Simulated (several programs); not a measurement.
## Many methods on one cell: SnC (honeycomb monolayer)

SnC (honeycomb monolayer), relaxed with r2SCAN in the unnamed code, was computed with several methods. In-plane lattice: a = 3.571 Å, b = 3.571 Å, γ = 120.0°; thickness between the outer nuclei 0.00 Å. Around Sn lie 3 C at 2.06 Å; around C lie 3 Sn at 2.06 Å. Note: simulated data, non-magnetic, for a generated structure that need not be the stable one.

```xyz
2
Lattice="3.5709 0.0000 0.0000 -1.7855 3.0925 0.0000 0.0000 0.0000 24.6000" Properties=species:S:1:pos:R:3 pbc="T T F"
Sn    0.0000    2.0617    8.1992
C     1.7855    1.0308    8.2008
```
Two periodic directions, a and b.

Gaps and times are for a single point on this cell. Times are rough, from shared hosts (AMD EPYC 7R13 Processor; Arm Neoverse V2; NVIDIA H100 80GB HBM3), and each method has its own mesh and cell size. A dagger marks a closed or tiny gap in a crystal that DFT finds insulating: a failure of the method or a wrong SCF state. PM6 (MOPAC), PM7 (MOPAC), GFN1-xTB (tblite), GFN2-xTB (tblite) treat a cluster of cells at its zone centre, which samples few k points: where these miss a band edge, the gap comes out too large for that reason alone. Gaps from k meshes are read at a limited set of points (mesh, symmetry points, PBE's band edges), so each method's own least gap may be somewhat smaller. xTB and the PM methods were fitted mostly to molecules, and can miss a solid's gap by electronvolts. Minimal bases can be far off for gaps. Times of the plane-wave ladder aren't listed, since it ran on unlike processors and cards. GLLB-SC's gap includes the derivative discontinuity. d marks a direct gap, i an indirect one (no mark: not told apart), a dash a value that wasn't computed or didn't pass its checks.

```tsv
method	kind	gap (eV)	atoms computed	processor time
PM7 (MOPAC)	semi-empirical	7.76	cluster	–
PM6 (MOPAC)	semi-empirical	7.74	cluster	–
GFN1-xTB (tblite)	tight binding	1.23	cluster	–
GFN2-xTB (tblite)	tight binding	0.13†	cluster	–
light PBE (260 eV and a coarse mesh)	light plane-wave	0.99 i	2	2.5 s
PBE/single zeta (GPAW)	small basis	1.23 i	2	–
LDA	semilocal	1.05 i	2	–
PBE	semilocal	1.07 i	2	–
PBE+SOC	semilocal	1.07 i	2	–
r2SCAN	semilocal	1.31 i	2	–
PBE0	hybrid	2.58 i	2	–
HSE06	hybrid	1.90 i	2	–
HSE06+SOC	hybrid	1.90 i	2	–
r2SCANh	hybrid	1.86 i	2	–
GLLB-SC (GPAW)	model potential	2.11	2	–
Hartree-Fock	exact exchange	6.83 i	2	–
```

Against HSE06 (1.90 eV) and with closed or daggered gaps left aside, the nearest gap at the points sampled is that of HSE06+SOC (0.00 eV) and the farthest that of PM7 (MOPAC) (+5.86 eV). HSE06 is only a yardstick of convenience, and nearness to it can be luck.

Only the rows marked +SOC include spin-orbit coupling.
